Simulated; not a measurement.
# Silver, beta-Sn type under RPBE: structure, energy and stiffness, part 2 of 2

What does RPBE give for silver in the beta-Sn type structure? We relax it, solve it on a dense k-mesh, then scale the cell to 7 volumes from 88 to 112 % of the relaxed one and try a fit of the equation of state. Spin polarisation is left out. The k-meshes are 13×13×9 for the relaxation; 23×23×11 for the dense run; 15×15×7 for the volumes.

DFT, RPBE, plane waves (420 eV) with PAW, scalar-relativistic. The steps go on from the part before.

## 3. The energy on a finer k-mesh

File input.yaml:

```yaml
crystal:
  lattice:
    - [-1.9910632916, 1.6359621967, 1.4599677215]
    - [1.6359621967, -1.9910632916, 1.4599677215]
    - [3.7880088064, 3.7880088064, -2.1103360273]
  atoms:
    - { symbol: Ag, position: [0.9584642243, 0.0415357757, 0.0] }
    - { symbol: Ag, position: [0.7915357757, 0.2084642243, 0.5] }
hamiltonian:
  xc: rpbe
  pseudopotentials:
    kind: paw
    paw:
      Ag: "pseudopotentials/Ag.paw"
basis:
  ecutwfc: 420
  fft_grid_basis: typed
kpoints:
  mp_grid: { grid: [23, 23, 11], shift: [0, 0, 0] }
magnetization:
  spin_polarized: false
scf:
  occupations: { method: fermi_dirac, width: 0.1 }
```

The program printed (excerpt; [...] marks lines left out):

```text
Warning: RAYON_NUM_THREADS=2 ignored (pool sized by the plan → 2); use --threads N
[...]
Pseudopotentials: kind: paw
Pseudopotential: Ag, paw, valence charge 19, recommended cutoff 420 eV (normal), <dir>
Functional definition: RPBE
[...]
Crystal: 2 atoms, lattice volume = 37.400 Å³
Basis set: ecut = 420 eV, 705 PW (Γ)
Bands: 23, of which v1, the nominal top of the filled ones, is band 19 counted from 1 (18 counted from 0)
Symmetry: 4 space group operations
Space group: C2/c (ITA 15), of the structure as read, at distance tolerance 3.3e-5 Å
k-points: 1524 of 5819
[...]
SCF iter   1: F=—  HF=-15197.089350 eV  |F-HF|=—  |Δ(HF+E_count)|=         —  Δρ=5.26e-3  dr2=9.51e-3  ethr=1.77e-3  ⟨swp⟩=4.5  Hψ=128230  notcnv=0
[...]
SCF iter   6: F=-15197.087768 eV  HF=-15197.087768 eV  |F-HF|=3.26e-10  |Δ(HF+E_count)|=   1.62e-8  Δρ=3.71e-6  dr2=5.75e-9  ethr=2.63e-10  ⟨swp⟩=2.0  Hψ=70008  notcnv=0
[...]
SCF converged after 6 iterations
Free energy (F): -15197.087768 eV
[...]
E sigma→0 (E₀):  -15197.078093 eV
Entropy (-TS):   -0.019351 eV (-9.675 meV/atom)
Fermi energy:    15.563033 eV
[...]
```

Wall time 16 s (2 threads of Arm Neoverse V2, shared host); peak memory 1.1 GiB.

## 4. At 88 % of the relaxed volume

File input.yaml:

```yaml
crystal:
  lattice:
    - [-1.9080040385, 1.5677163509, 1.3990636663]
    - [1.5677163509, -1.9080040385, 1.3990636663]
    - [3.6299881227, 3.6299881227, -2.0223011893]
  atoms:
    - { symbol: Ag, position: [0.9584642243, 0.0415357757, 0.0] }
    - { symbol: Ag, position: [0.7915357757, 0.2084642243, 0.5] }
hamiltonian:
  xc: rpbe
  pseudopotentials:
    kind: paw
    paw:
      Ag: "pseudopotentials/Ag.paw"
basis:
  ecutwfc: 420
  fft_grid_basis: typed
kpoints:
  mp_grid: { grid: [15, 15, 7], shift: [0, 0, 0] }
magnetization:
  spin_polarized: false
scf:
  occupations: { method: fermi_dirac, width: 0.1 }
  lower_state_search: "off"
output:
  stress: true
```

The program printed (excerpt; [...] marks lines left out):

```text
Warning: RAYON_NUM_THREADS=2 ignored (pool sized by the plan → 2); use --threads N
[...]
[... 3 set-up lines as earlier in the session ...]
[...]
Crystal: 2 atoms, lattice volume = 32.912 Å³
Basis set: ecut = 420 eV, 651 PW (Γ)
Bands: 23, of which v1, the nominal top of the filled ones, is band 19 counted from 1 (18 counted from 0)
[... 1 set-up line as earlier in the session ...]
Space group: C2/c (ITA 15), of the structure as read, at distance tolerance 3.2e-5 Å
k-points: 424 of 1575
[...]
SCF iter   1: F=—  HF=-15196.923348 eV  |F-HF|=—  |Δ(HF+E_count)|=         —  Δρ=5.45e-3  dr2=8.36e-3  ethr=1.77e-3  ⟨swp⟩=4.5  Hψ=35634  notcnv=0
[...]
SCF iter   6: F=-15196.922128 eV  HF=-15196.922128 eV  |F-HF|=8.79e-10  |Δ(HF+E_count)|=   6.35e-9  Δρ=2.53e-6  dr2=1.74e-9  ethr=1.78e-10  ⟨swp⟩=2.1  Hψ=32523  notcnv=0
[...]
SCF converged after 6 iterations
Free energy (F): -15196.922128 eV
[...]
E sigma→0 (E₀):  -15196.914711 eV
Entropy (-TS):   -0.014834 eV (-7.417 meV/atom)
Fermi energy:    18.411447 eV
[...]
--- Stress (GPa, compression-positive) ---
       13.629961      -0.235165      -0.015927
       -0.235165      13.629961      -0.015927
       -0.015927      -0.015927      14.015577
  P = ⅓ Tr σ = 13.7585 GPa (137.585 kbar)
```

Run time: 5.1 s. Hardware: 2 threads of Arm Neoverse V2, shared host; peak memory 0.48 GiB.

## 5. At 92 % of the relaxed volume

Changes to input.yaml since step 4:

```diff
@@ -2,5 +2,5 @@
   lattice:
-    - [-1.9080040385, 1.5677163509, 1.3990636663]
-    - [1.5677163509, -1.9080040385, 1.3990636663]
-    - [3.6299881227, 3.6299881227, -2.0223011893]
+    - [-1.9364859098, 1.5911185526, 1.4199482926]
+    - [1.5911185526, -1.9364859098, 1.4199482926]
+    - [3.6841750387, 3.6841750387, -2.0524892397]
   atoms:
```

The program printed (excerpt; [...] marks lines left out):

```text
Warning: RAYON_NUM_THREADS=2 ignored (pool sized by the plan → 2); use --threads N
[...]
[... 3 set-up lines as earlier in the session ...]
[...]
Crystal: 2 atoms, lattice volume = 34.408 Å³
Basis set: ecut = 420 eV, 691 PW (Γ)
Bands: 23, of which v1, the nominal top of the filled ones, is band 19 counted from 1 (18 counted from 0)
[... 2 set-up lines as earlier in the session ...]
k-points: 424 of 1575
[...]
SCF iter   1: F=—  HF=-15197.023310 eV  |F-HF|=—  |Δ(HF+E_count)|=         —  Δρ=5.42e-3  dr2=8.88e-3  ethr=1.77e-3  ⟨swp⟩=4.5  Hψ=35687  notcnv=0
[...]
SCF iter   6: F=-15197.021962 eV  HF=-15197.021962 eV  |F-HF|=1.06e-9  |Δ(HF+E_count)|=   1.04e-8  Δρ=2.28e-6  dr2=1.21e-9  ethr=1.88e-10  ⟨swp⟩=2.0  Hψ=32615  notcnv=0
[...]
SCF converged after 6 iterations
Free energy (F): -15197.021962 eV
[...]
E sigma→0 (E₀):  -15197.014097 eV
Entropy (-TS):   -0.015729 eV (-7.864 meV/atom)
Fermi energy:    17.383208 eV
[...]
--- Stress (GPa, compression-positive) ---
        7.798240      -0.141359      -0.009836
       -0.141359       7.798240      -0.009836
       -0.009836      -0.009836       8.075522
  P = ⅓ Tr σ = 7.8907 GPa (78.907 kbar)
```

Wall time 5.2 s (2 threads of Arm Neoverse V2, shared host); peak memory 0.49 GiB.

## 6. At 96 % of the relaxed volume

Changes to input.yaml since step 5:

```diff
@@ -2,5 +2,5 @@
   lattice:
-    - [-1.9364859098, 1.5911185526, 1.4199482926]
-    - [1.5911185526, -1.9364859098, 1.4199482926]
-    - [3.6841750387, 3.6841750387, -2.0524892397]
+    - [-1.9641537322, 1.613851889, 1.4402360091]
+    - [1.613851889, -1.9641537322, 1.4402360091]
+    - [3.7368132224, 3.7368132224, -2.0818144766]
   atoms:
```

The program printed (excerpt; [...] marks lines left out):

```text
Warning: RAYON_NUM_THREADS=2 ignored (pool sized by the plan → 2); use --threads N
[...]
[... 3 set-up lines as earlier in the session ...]
[...]
Crystal: 2 atoms, lattice volume = 35.904 Å³
Basis set: ecut = 420 eV, 701 PW (Γ)
Bands: 23, of which v1, the nominal top of the filled ones, is band 19 counted from 1 (18 counted from 0)
[... 2 set-up lines as earlier in the session ...]
k-points: 424 of 1575
[...]
SCF iter   1: F=—  HF=-15197.075266 eV  |F-HF|=—  |Δ(HF+E_count)|=         —  Δρ=5.32e-3  dr2=9.11e-3  ethr=1.77e-3  ⟨swp⟩=4.5  Hψ=35693  notcnv=0
[...]
SCF iter   6: F=-15197.073852 eV  HF=-15197.073852 eV  |F-HF|=1.21e-9  |Δ(HF+E_count)|=   1.53e-8  Δρ=2.26e-6  dr2=1.10e-9  ethr=2.34e-10  ⟨swp⟩=2.0  Hψ=33068  notcnv=0
[...]
SCF converged after 6 iterations
Free energy (F): -15197.073852 eV
[...]
E sigma→0 (E₀):  -15197.065542 eV
Entropy (-TS):   -0.016619 eV (-8.310 meV/atom)
Fermi energy:    16.445083 eV
[...]
--- Stress (GPa, compression-positive) ---
        3.360818      -0.080145      -0.007228
       -0.080145       3.360818      -0.007228
       -0.007228      -0.007228       3.553943
  P = ⅓ Tr σ = 3.4252 GPa (34.252 kbar)
```

Run time: 5.6 s. Hardware: 2 threads of Arm Neoverse V2, shared host; peak memory 0.49 GiB.

## 7. At 100 % of the relaxed volume

Changes to input.yaml since step 6:

```diff
@@ -2,5 +2,5 @@
   lattice:
-    - [-1.9641537322, 1.613851889, 1.4402360091]
-    - [1.613851889, -1.9641537322, 1.4402360091]
-    - [3.7368132224, 3.7368132224, -2.0818144766]
+    - [-1.9910632916, 1.6359621967, 1.4599677215]
+    - [1.6359621967, -1.9910632916, 1.4599677215]
+    - [3.7880088064, 3.7880088064, -2.1103360273]
   atoms:
@@ -26 +26,5 @@
   stress: true
+  write_density: true
+  write_potential: true
+  elf: true
+  volumetric_format: npy
```

The program printed (excerpt; [...] marks lines left out):

```text
Warning: RAYON_NUM_THREADS=2 ignored (pool sized by the plan → 2); use --threads N
[...]
[... 3 set-up lines as earlier in the session ...]
[...]
Crystal: 2 atoms, lattice volume = 37.400 Å³
Basis set: ecut = 420 eV, 705 PW (Γ)
Bands: 23, of which v1, the nominal top of the filled ones, is band 19 counted from 1 (18 counted from 0)
[... 2 set-up lines as earlier in the session ...]
k-points: 424 of 1575
[...]
SCF iter   1: F=—  HF=-15197.090703 eV  |F-HF|=—  |Δ(HF+E_count)|=         —  Δρ=5.14e-3  dr2=9.01e-3  ethr=1.77e-3  ⟨swp⟩=4.5  Hψ=35767  notcnv=0
[...]
SCF iter   6: F=-15197.089266 eV  HF=-15197.089266 eV  |F-HF|=8.95e-10  |Δ(HF+E_count)|=   2.37e-8  Δρ=2.79e-6  dr2=2.80e-9  ethr=2.63e-10  ⟨swp⟩=6.8  Hψ=50683  notcnv=0
[...]
SCF converged after 6 iterations
Free energy (F): -15197.089266 eV
[...]
E sigma→0 (E₀):  -15197.080532 eV
Entropy (-TS):   -0.017468 eV (-8.734 meV/atom)
Fermi energy:    15.586341 eV
[...]
--- Stress (GPa, compression-positive) ---
       -0.014636      -0.040391      -0.008400
       -0.040391      -0.014636      -0.008400
       -0.008400      -0.008400       0.116910
  P = ⅓ Tr σ = 0.0292 GPa (0.292 kbar)
--- Band table (eV; the first three rows and the last of 424) ---
  k-point 0: bands = ["-76.2471", "-76.2372", "-39.7728", "-39.6869", "-39.6858", "-39.6712", "-39.6703", "-39.6664", "8.4172", "9.6441", "10.9500", "11.0846", "11.0877", "11.2717", "11.2757", "11.6397", "11.6427", "12.4481", "12.4504", "15.2554", "18.4378", "30.9090", "32.2567"]
[...]
```

It took 7.7 s on 2 threads of Arm Neoverse V2, shared host; peak memory 0.51 GiB.

Axes a, b and c in the maps are those of this run's conventional cell (a, b, c = 2.963, 5.129, 4.922 Å).

Density in a lattice plane of the grid's cell (edges 5.13 and 4.92 Å, at 0.000 of the third edge), which holds Ag.

Ten even steps from '0' (0.08 e/Å³) to '9' (20.17 e/Å³):
```
787410000000000000000014
343210000000000000000002
111000000000000000000000
000000000000000000000000
000000000000000000000000
000000000000000000000000
000000000000000011100000
000000000000000234321000
000000000000001468641000
000000000000002589852000
000000000000001468641000
000000000000000234321000
000000000000000011100000
000000000000000000000000
000000000000000000000000
000000000000000000000000
111000000000000000000000
343210000000000000000002
787410000000000000000014
898520000000000000000025
```
Columns run along the first of these edges and rows up along the second, over one cell in 24 and 20 even steps from the bottom left corner. Atoms in the plane (fractional): Ag at (0.04, 0.00), Ag at (0.71, 0.50).

ELF in the same plane.

Ten even steps from ' ' (0.15) to '@' (0.85):
```
%%%%%%**==::                              ::==**
******++--..                              ..--++
======--..                                  ..--
........                                      ..
                                                
                              ..........        
                            ..--======--..      
                          ..--++******++--..    
                          ::==**%%%%%%**==::    
                          --++##@@@@@@##++--..  
                          ::==**%%%%%%**==::    
                          ..--++******++--..    
                            ..--======--..      
                              ..........        
                                                
........                                      ..
======--..                                  ..--
******++--..                              ..--++
%%%%%%**==::                              ::==**
@@@@@@##++--..                          ..--++##
```
Columns run along the first of these edges and rows up along the second, over one cell in 24 and 20 even steps from the bottom left corner. Atoms in the plane (fractional): Ag at (0.04, 0.00), Ag at (0.71, 0.50).

Both are smooth fields of the valence electrons: close to the nuclei they are not physical.

## 8. At 104 % of the relaxed volume

Changes to input.yaml since step 7:

```diff
@@ -2,5 +2,5 @@
   lattice:
-    - [-1.9910632916, 1.6359621967, 1.4599677215]
-    - [1.6359621967, -1.9910632916, 1.4599677215]
-    - [3.7880088064, 3.7880088064, -2.1103360273]
+    - [-2.0172644975, 1.6574904838, 1.4791800263]
+    - [1.6574904838, -2.0172644975, 1.4791800263]
+    - [3.8378567439, 3.8378567439, -2.1381067913]
   atoms:
```

The program printed (excerpt; [...] marks lines left out):

```text
Warning: RAYON_NUM_THREADS=2 ignored (pool sized by the plan → 2); use --threads N
[...]
[... 3 set-up lines as earlier in the session ...]
[...]
Crystal: 2 atoms, lattice volume = 38.896 Å³
Basis set: ecut = 420 eV, 747 PW (Γ)
Bands: 23, of which v1, the nominal top of the filled ones, is band 19 counted from 1 (18 counted from 0)
[... 1 set-up line as earlier in the session ...]
Space group: C2/c (ITA 15), of the structure as read, at distance tolerance 3.4e-5 Å
k-points: 424 of 1575
[...]
SCF iter   1: F=—  HF=-15197.078412 eV  |F-HF|=—  |Δ(HF+E_count)|=         —  Δρ=4.96e-3  dr2=8.86e-3  ethr=1.77e-3  ⟨swp⟩=4.6  Hψ=35809  notcnv=0
[...]
SCF iter   6: F=-15197.076958 eV  HF=-15197.076958 eV  |F-HF|=4.98e-10  |Δ(HF+E_count)|=   3.13e-8  Δρ=3.22e-6  dr2=4.58e-9  ethr=2.63e-10  ⟨swp⟩=7.1  Hψ=52404  notcnv=0
[...]
SCF converged after 6 iterations
Free energy (F): -15197.076958 eV
[...]
E sigma→0 (E₀):  -15197.067833 eV
Entropy (-TS):   -0.018249 eV (-9.124 meV/atom)
Fermi energy:    14.797731 eV
[...]
--- Stress (GPa, compression-positive) ---
       -2.576014      -0.014772      -0.011336
       -0.014772      -2.576014      -0.011336
       -0.011336      -0.011336      -2.488050
  P = ⅓ Tr σ = -2.5467 GPa (-25.467 kbar)
--- Band table (eV; the first three rows and the last of 424) ---
  k-point 0: bands = ["-76.9467", "-76.9387", "-40.4665", "-40.3940", "-40.3930", "-40.3806", "-40.3797", "-40.3760", "7.8917", "9.0663", "10.2844", "10.4110", "10.4140", "10.5844", "10.5882", "10.9275", "10.9302", "11.6815", "11.6836", "14.5718", "17.4676", "29.9956", "31.2873"]
[...]
```

Wall time 8 s (2 threads of Arm Neoverse V2, shared host); peak memory 0.53 GiB.

## 9. At 108 % of the relaxed volume

Changes to input.yaml since step 8:

```diff
@@ -2,5 +2,5 @@
   lattice:
-    - [-2.0172644975, 1.6574904838, 1.4791800263]
-    - [1.6574904838, -2.0172644975, 1.4791800263]
-    - [3.8378567439, 3.8378567439, -2.1381067913]
+    - [-2.0428022022, 1.6784736036, 1.497905812]
+    - [1.6784736036, -2.0428022022, 1.497905812]
+    - [3.8864423668, 3.8864423668, -2.1651743077]
   atoms:
```

The program printed (excerpt; [...] marks lines left out):

```text
Warning: RAYON_NUM_THREADS=2 ignored (pool sized by the plan → 2); use --threads N
[...]
[... 3 set-up lines as earlier in the session ...]
[...]
Crystal: 2 atoms, lattice volume = 40.392 Å³
Basis set: ecut = 420 eV, 785 PW (Γ)
Bands: 23, of which v1, the nominal top of the filled ones, is band 19 counted from 1 (18 counted from 0)
[... 2 set-up lines as earlier in the session ...]
k-points: 424 of 1575
[...]
SCF iter   1: F=—  HF=-15197.045167 eV  |F-HF|=—  |Δ(HF+E_count)|=         —  Δρ=4.79e-3  dr2=8.76e-3  ethr=1.77e-3  ⟨swp⟩=4.6  Hψ=35728  notcnv=0
[...]
SCF iter   6: F=-15197.043681 eV  HF=-15197.043681 eV  |F-HF|=3.09e-10  |Δ(HF+E_count)|=   3.93e-8  Δρ=3.49e-6  dr2=5.97e-9  ethr=2.63e-10  ⟨swp⟩=7.2  Hψ=52980  notcnv=0
[...]
SCF converged after 6 iterations
Free energy (F): -15197.043681 eV
[...]
E sigma→0 (E₀):  -15197.034200 eV
Entropy (-TS):   -0.018962 eV (-9.481 meV/atom)
Fermi energy:    14.071351 eV
[...]
--- Stress (GPa, compression-positive) ---
       -4.510194       0.000815      -0.014488
        0.000815      -4.510194      -0.014488
       -0.014488      -0.014488      -4.452465
  P = ⅓ Tr σ = -4.4910 GPa (-44.910 kbar)
--- Band table (eV; the first three rows and the last of 424) ---
  k-point 0: bands = ["-77.5937", "-77.5871", "-41.1089", "-41.0475", "-41.0467", "-41.0359", "-41.0352", "-41.0316", "7.4086", "8.5298", "9.6672", "9.7865", "9.7893", "9.9477", "9.9511", "10.2681", "10.2706", "10.9729", "10.9750", "13.9420", "16.5738", "29.1403", "30.3758"]
[...]
```

Wall time 8.3 s (2 threads of Arm Neoverse V2, shared host); peak memory 0.53 GiB.

## 10. At 112 % of the relaxed volume

Changes to input.yaml since step 9:

```diff
@@ -2,5 +2,5 @@
   lattice:
-    - [-2.0428022022, 1.6784736036, 1.497905812]
-    - [1.6784736036, -2.0428022022, 1.497905812]
-    - [3.8864423668, 3.8864423668, -2.1651743077]
+    - [-2.0677168797, 1.6989448114, 1.5161747565]
+    - [1.6989448114, -2.0677168797, 1.5161747565]
+    - [3.933842677, 3.933842677, -2.191581475]
   atoms:
@@ -26,5 +26 @@
   stress: true
-  write_density: true
-  write_potential: true
-  elf: true
-  volumetric_format: npy
```

The program printed (excerpt; [...] marks lines left out):

```text
Warning: RAYON_NUM_THREADS=2 ignored (pool sized by the plan → 2); use --threads N
[...]
[... 3 set-up lines as earlier in the session ...]
[...]
Crystal: 2 atoms, lattice volume = 41.888 Å³
Basis set: ecut = 420 eV, 797 PW (Γ)
Bands: 23, of which v1, the nominal top of the filled ones, is band 19 counted from 1 (18 counted from 0)
[... 1 set-up line as earlier in the session ...]
Space group: C2/c (ITA 15), of the structure as read, at distance tolerance 3.5e-5 Å
k-points: 424 of 1575
[...]
SCF iter   1: F=—  HF=-15196.996154 eV  |F-HF|=—  |Δ(HF+E_count)|=         —  Δρ=4.65e-3  dr2=8.73e-3  ethr=1.77e-3  ⟨swp⟩=4.7  Hψ=35778  notcnv=0
[...]
SCF iter   6: F=-15196.994627 eV  HF=-15196.994627 eV  |F-HF|=2.73e-10  |Δ(HF+E_count)|=   5.01e-8  Δρ=3.59e-6  dr2=6.90e-9  ethr=2.63e-10  ⟨swp⟩=4.0  Hψ=31483  notcnv=0
[...]
SCF converged after 6 iterations
Free energy (F): -15196.994627 eV
[...]
E sigma→0 (E₀):  -15196.984826 eV
Entropy (-TS):   -0.019601 eV (-9.801 meV/atom)
Fermi energy:    13.400456 eV
[...]
--- Stress (GPa, compression-positive) ---
       -5.958425       0.008460      -0.017429
        0.008460      -5.958425      -0.017429
       -0.017429      -0.017429      -5.920829
  P = ⅓ Tr σ = -5.9459 GPa (-59.459 kbar)
```

Run time: 6 s. Hardware: 2 threads of Arm Neoverse V2, shared host; peak memory 0.53 GiB.

## 11. Fitting the volumes

The cell was scaled evenly, with its shape and the fractional positions fixed.

```
V (Å³/atom)  E − E₀ (meV/atom)  P from the stress (GPa)  P from the fit (GPa)
     16.456               82.9                    13.76                 13.71
     17.204               33.2                     7.89                  7.84
     17.952                7.5                     3.43                  3.38
     18.700                0.0                     0.03                 -0.01
     19.448                6.4                    -2.55                 -2.59
     20.196               23.2                    -4.49                 -4.53
     20.944               47.9                    -5.95                 -5.98
```

Fit (Birch-Murnaghan, third order): V₀ = 18.696 Å³/atom, B₀ = 74 GPa, B₀′ = 5.9, largest residual 0.01 meV/atom.

## 12. Summary of results

What follows sums up all 2 parts.

| quantity | value |
| --- | --- |
| space group (spins left aside) | C2/c (No. 15) |
| conventional cell | a = 2.963 Å, b = 5.129 Å, c = 4.922 Å, β = 90.29° |
| volume | 18.700 Å³/atom |
| shortest distance | 2.962 Å |
| gap on the mesh | none (levels filled in part) |
| relative to fcc | +2 meV/atom |
| V₀, B₀, B₀′ | 18.696 Å³/atom, 74 GPa, 5.9 |

The relaxation enlarged the cell by 4.4 % in volume. The cell has left its prototype: it ends as hcp. What follows belongs to that structure, not to the type named at the start. The mesh has less symmetry than the lattice, which may have let the distortion in. It lies 2 meV/atom above the element's reference form at the same level (fcc, from a run of its own), within what mesh and smearing can decide. Levels at the Fermi energy are filled in part, as in a metal. B₀ comes out at 74 GPa; letting shape and positions relax at each volume could only lower it.
